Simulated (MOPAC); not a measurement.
# MNDOD run of C2H8BFSi (SMILES BC(C)(F)[SiH3])

Aim: the adiabatic ionisation energy of C2H8BFSi at MNDOD, from 2 runs. 

Program for the calculation: MOPAC 23.2.5.

7 further runs of the same task are left out: 1 that didn't finish, 6 set aside as unsound or not needed.

### 1 The system as given

C2H8BFSi: 13 atoms, total charge 0, spin state singlet. As SMILES, `BC(C)(F)[SiH3]`. All atoms were displaced at random from a relaxed shape. The run starts from this shape.

Bond lengths: B1–C2 1.507 Å, C2–C3 1.512 Å, C2–F4 1.389 Å, C2–Si5 1.984 Å, B1–H6 1.223 Å, B1–H7 1.219 Å, C3–H8 1.089 Å, C3–H9 1.088 Å, C3–H10 1.084 Å, Si5–H11 1.491 Å, Si5–H12 1.488 Å, Si5–H13 1.480 Å. Some angles: B1–C2–C3 125.6°, B1–C2–F4 116.1°, B1–C2–Si5 88.7°, C3–C2–F4 109.0°, C3–C2–Si5 108.3°, F4–C2–Si5 104.4°, C2–B1–H6 117.6°, C2–B1–H7 121.9°, C2–C3–H8 109.3°, C2–C3–H9 113.3°.

### 2 A geometry optimisation at MNDOD

The input, run.mop:

```
DISP GRADIENTS CYCLES=300 MULLIK GNORM=0.02 MNDOD AUX(PRECISION=9) THREADS=1
job C2H8BFSi
BC(C)(F)[SiH3]
B     -1.054358 1     0.269356 1     1.110573 1
C     -0.356603 1    -0.521768 1     0.034137 1
C      0.934391 1    -1.290734 1     0.202558 1
F     -1.179740 1    -1.208706 1    -0.848424 1
Si     0.049479 1     1.183573 1    -0.895249 1
H     -0.355959 1     0.854554 1     1.926160 1
H     -2.267144 1     0.392403 1     1.136765 1
H      0.719022 1    -2.262234 1     0.644662 1
H      1.461611 1    -1.456918 1    -0.734935 1
H      1.564020 1    -0.733254 1     0.885770 1
H      1.404350 1     1.648078 1    -0.482656 1
H      0.051454 1     0.828489 1    -2.340546 1
H     -0.940059 1     2.256607 1    -0.651097 1
```

Command:

```console
$ mopac run.mop
```

run.out:

```text
MOPAC v23.2.5
MNDOD CALCULATION RESULTS
[...]
 *  GNORM      - EXIT WHEN GRADIENT NORM DROPS BELOW 0.020
[...]
           Empirical Formula: C2 H8 B F Si  =    13 atoms
      MOLECULAR POINT GROUP   :   C1
[...]
 CYCLE:     1 TIME:   0.008 TIME LEFT:  2.00D  GRAD.:   143.066 HEAT: -26.25480
[...]
 CYCLE:    78 TIME:   0.004 TIME LEFT:  2.00D  GRAD.:     0.013 HEAT: -42.49230
[...]
     SCF FIELD WAS ACHIEVED
[...]
                              SUM =        -42.49230 KCAL/MOL = FINAL HEAT OF FORMATION
          TOTAL ENERGY            =      -1005.20444 EV
          ELECTRONIC ENERGY       =      -3221.73936 EV
          CORE-CORE REPULSION     =       2216.53492 EV
          COSMO AREA              =        138.75 SQUARE ANGSTROMS
          COSMO VOLUME            =        135.42 CUBIC ANGSTROMS
          GRADIENT NORM           =          0.01344          =       0.00373 PER ATOM
          IONIZATION POTENTIAL    =         11.430254 EV
          HOMO LUMO ENERGIES (EV) =        -11.430  0.319
          NO. OF FILLED LEVELS    =         15
          MOLECULAR WEIGHT        =         89.9791         POINT GROUP:  C1
[...]
                             CARTESIAN COORDINATES
   1    B       -1.024750158     0.077652427     1.348075698
   2    C       -0.397938462    -0.374358857    -0.026723573
   3    C        0.874754199    -1.257465469     0.244387237
   4    F       -1.260555732    -1.037559149    -0.878645666
   5   Si        0.122240068     1.188788911    -1.068196555
   6    H       -0.372072896     0.699332296     2.079982594
   7    H       -2.122782259    -0.156099275     1.633006086
   8    H        0.612702582    -2.183785537     0.795597760
   9    H        1.364616724    -1.569001561    -0.703815636
  10    H        1.623033403    -0.701729236     0.848733815
  11    H        1.141216035     1.885427932    -0.383650210
  12    H        0.605126677     0.756580598    -2.319108214
  13    H       -0.996164046     2.030520097    -1.234574033
[...]
              NET ATOMIC CHARGES AND DIPOLE CONTRIBUTIONS
  ATOM NO.   TYPE          CHARGE      No. of ELECS.   s-Pop       p-Pop       d-Pop
    1          B           0.167831        2.8322     1.24390     1.58827
    2          C          -0.208493        4.2085     1.25238     2.95612
    3          C           0.054867        3.9451     1.21780     2.72733
    4          F          -0.217247        7.2172     1.87585     5.34140
    5         Si           1.084093        2.9159     1.00839     1.67800     0.22952
    6          H          -0.048094        1.0481     1.04809
    7          H          -0.039534        1.0395     1.03953
    8          H           0.010832        0.9892     0.98917
    9          H           0.014326        0.9857     0.98567
   10          H           0.011902        0.9881     0.98810
   11          H          -0.281563        1.2816     1.28156
   12          H          -0.272436        1.2724     1.27244
[...]
 DIPOLE           X         Y         Z       TOTAL
 POINT-CHG.     1.450     0.749     0.976     1.902
 HYBRID         0.019    -0.415     0.061     0.419
 SUM            1.469     0.334     1.037     1.829
[...]
 * JOB ENDED NORMALLY *
[...]
```

It took 0.28 s on 1 thread of Arm Neoverse V2, shared host.

The path in brief:

```
step  energy from the first frame kept (eV)  largest force (eV/Å)
   0                                 0.0000                3.1966
   4                                -0.4982                1.0215
   8                                -0.5886                0.2833
  12                                -0.6443                0.2167
  16                                -0.6676                0.1108
  20                                -0.6791                0.0597
  24                                -0.6838                0.0819
  28                                -0.6907                0.0794
  32                                -0.6923                0.0325
  36                                -0.6948                0.0737
  40                                -0.6978                0.0394
  44                                -0.6995                0.0603
  48                                -0.7021                0.0457
  52                                -0.7036                0.0189
  56                                -0.7040                0.0182
  60                                -0.7041                0.0034
  64                                -0.7041                0.0013
  68                                -0.7041                0.0014
  72                                -0.7041                0.0024
  76                                -0.7041                0.0005
  77                                -0.7041                0.0003
```

After the run. Bond lengths: B1–C2 1.577 Å, C2–C3 1.573 Å, C2–F4 1.382 Å, C2–Si5 1.949 Å, B1–H6 1.161 Å, B1–H7 1.158 Å, C3–H8 1.109 Å, C3–H9 1.112 Å, C3–H10 1.111 Å, Si5–H11 1.411 Å, Si5–H12 1.409 Å, Si5–H13 1.410 Å. Some angles: B1–C2–C3 109.4°, B1–C2–F4 115.3°, B1–C2–Si5 110.0°, C3–C2–F4 110.0°, C3–C2–Si5 109.1°, F4–C2–Si5 102.8°, C2–B1–H6 118.7°, C2–B1–H7 122.2°, C2–C3–H8 111.3°, C2–C3–H9 111.5°.

### 3 The doublet cation: a geometry optimisation at MNDOD

The input, c2h8bfsi.mop:

```
MNDOD GNORM=0.05 CYCLES=300 CHARGE=1 DISP UHF AUX(PRECISION=9) THREADS=1
job C2H8BFSi

B -1.024750 1 0.077652 1 1.348076 1
C -0.397938 1 -0.374359 1 -0.026724 1
C 0.874754 1 -1.257465 1 0.244387 1
F -1.260556 1 -1.037559 1 -0.878646 1
Si 0.122240 1 1.188789 1 -1.068197 1
H -0.372073 1 0.699332 1 2.079983 1
H -2.122782 1 -0.156099 1 1.633006 1
H 0.612703 1 -2.183786 1 0.795598 1
H 1.364617 1 -1.569002 1 -0.703816 1
H 1.623033 1 -0.701729 1 0.848734 1
H 1.141216 1 1.885428 1 -0.383650 1
H 0.605127 1 0.756581 1 -2.319108 1
H -0.996164 1 2.030520 1 -1.234574 1
```

Command:

```console
$ mopac c2h8bfsi.mop
```

c2h8bfsi.out (excerpt; [...] marks lines left out):

```text
MOPAC v23.2.5
MNDOD CALCULATION RESULTS
[...]
 *  GNORM      - EXIT WHEN GRADIENT NORM DROPS BELOW 0.050
[...]
           Empirical Formula: C2 H8 B F Si  =    13 atoms
      MOLECULAR POINT GROUP   :   C1
[...]
 CYCLE:     1 TIME:   0.012 TIME LEFT:  2.00D  GRAD.:   196.044 HEAT:  209.7962
[...]
 CYCLE:   166 TIME:   0.008 TIME LEFT:  2.00D  GRAD.:     0.047 HEAT:  138.4723
[...]
     SCF FIELD WAS ACHIEVED
[...]
                              SUM =        138.47227 KCAL/MOL = FINAL HEAT OF FORMATION
          TOTAL ENERGY            =       -997.35723 EV
          ELECTRONIC ENERGY       =      -3144.03243 EV
          CORE-CORE REPULSION     =       2146.67520 EV
          COSMO AREA              =        152.62 SQUARE ANGSTROMS
          COSMO VOLUME            =        143.86 CUBIC ANGSTROMS
          GRADIENT NORM           =          0.04687          =       0.01300 PER ATOM
          IONIZATION POTENTIAL    =         15.480676 EV
          ALPHA SOMO LUMO (EV)    =        -15.481 -4.792
          BETA  SOMO LUMO (EV)    =        -17.448 -5.938
          NO. OF ALPHA ELECTRONS  =         15
          NO. OF BETA  ELECTRONS  =         14
          MOLECULAR WEIGHT        =         89.9791         POINT GROUP:  C1
[...]
                             CARTESIAN COORDINATES
[...]
              NET ATOMIC CHARGES AND DIPOLE CONTRIBUTIONS
  ATOM NO.   TYPE          CHARGE      No. of ELECS.   s-Pop       p-Pop       d-Pop
    1          B           0.212422        2.7876     1.23540     1.55218
    2          C           0.049239        3.9508     1.31039     2.64037
    3          C           0.015048        3.9850     1.21761     2.76734
    4          F          -0.097184        7.0972     1.75366     5.34352
    5         Si           1.392897        2.6071     1.01253     1.36831     0.22625
    6          H           0.012721        0.9873     0.98728
    7          H          -0.018601        1.0186     1.01860
    8          H           0.066120        0.9339     0.93388
    9          H           0.036478        0.9635     0.96352
   10          H           0.059602        0.9404     0.94040
   11          H          -0.242877        1.2429     1.24288
   12          H          -0.243408        1.2434     1.24341
[...]
                    (S**2)  =    0.756501
[...]
 * JOB ENDED NORMALLY *
[...]
```

Run time: 0.82 s. Hardware: 1 thread of Arm Neoverse V2, shared host.

The path in brief:

```
step  energy from the first frame kept (eV)  largest force (eV/Å)
   0                                 0.0000                5.8344
   7                                -1.0550                0.7268
  14                                -1.1181                0.2769
  21                                -1.1870                0.3734
  28                                -1.5366                1.8892
  35                                -2.2448                0.6083
  42                                -2.5739                1.7136
  49                                -2.8194                0.4831
  56                                -2.8678                1.2035
  63                                -3.0248                0.4543
  70                                -3.0711                0.4578
  77                                -3.0849                0.1863
  84                                -3.0907                0.0626
  91                                -3.0921                0.0099
  98                                -3.0923                0.0062
 105                                -3.0923                0.0051
 112                                -3.0923                0.0034
 119                                -3.0923                0.0040
 126                                -3.0921                0.0749
 133                                -3.0924                0.0103
 140                                -3.0927                0.0229
 147                                -3.0928                0.0031
 154                                -3.0926                0.0979
 161                                -3.0929                0.0187
 165                                -3.0929                0.0009
```

After the run. Bond lengths: B1–C2 1.554 Å, C2–C3 1.509 Å, C2–F4 1.381 Å, F4–Si5 1.913 Å, B1–H6 1.156 Å, B1–H7 1.156 Å, C3–H8 1.110 Å, C3–H9 1.109 Å, C3–H10 1.112 Å, Si5–H11 1.388 Å, Si5–H12 1.388 Å, Si5–H13 1.388 Å. Some angles: B1–C2–C3 126.5°, B1–C2–F4 119.3°, C3–C2–F4 114.2°, C2–F4–Si5 176.8°, C2–B1–H6 116.9°, C2–B1–H7 119.5°, C2–C3–H8 109.5°, C2–C3–H9 113.5°, C2–C3–H10 109.4°, F4–Si5–H11 99.7°.

### 4 Outcome

At MNDOD:

```
                                                               quantity           value
                                  run 1, MNDOD: total energy at the end    -36.94058 Eh
                                            run 1, MNDOD: dipole moment          1.83 D
                                              run 1, MNDOD: HOMO energy       -11.43 eV
                                              run 1, MNDOD: LUMO energy         0.32 eV
                                            run 1, MNDOD: HOMO–LUMO gap        11.75 eV
                                        run 1, MNDOD: heat of formation  -42.5 kcal/mol
                                doublet cation: total energy at the end    -36.65220 Eh
                             doublet cation: HOMO energy (over α and β)       -15.48 eV
                             doublet cation: LUMO energy (over α and β)        -5.94 eV
                                      doublet cation: heat of formation  138.5 kcal/mol
                                                   doublet cation: ⟨S²⟩           0.757
adiabatic ionisation energy (to the doublet cation, no zero-point term)        7.847 eV
```

The adiabatic ionisation energy (to the doublet cation, no zero-point term) is 7.85 eV (181 kcal/mol). The second species lost a bond as it relaxed, so this leads to another structure. The optimisation (run 1, MNDOD) took 77 steps and changed the energy by -0.704 eV. Mulliken charges (run 1, MNDOD) run from -0.48 on H11 to +2.05 on Si5. The optimisation (doublet cation) took 165 steps and changed the energy by -3.093 eV. Bonds broke or formed on the way.
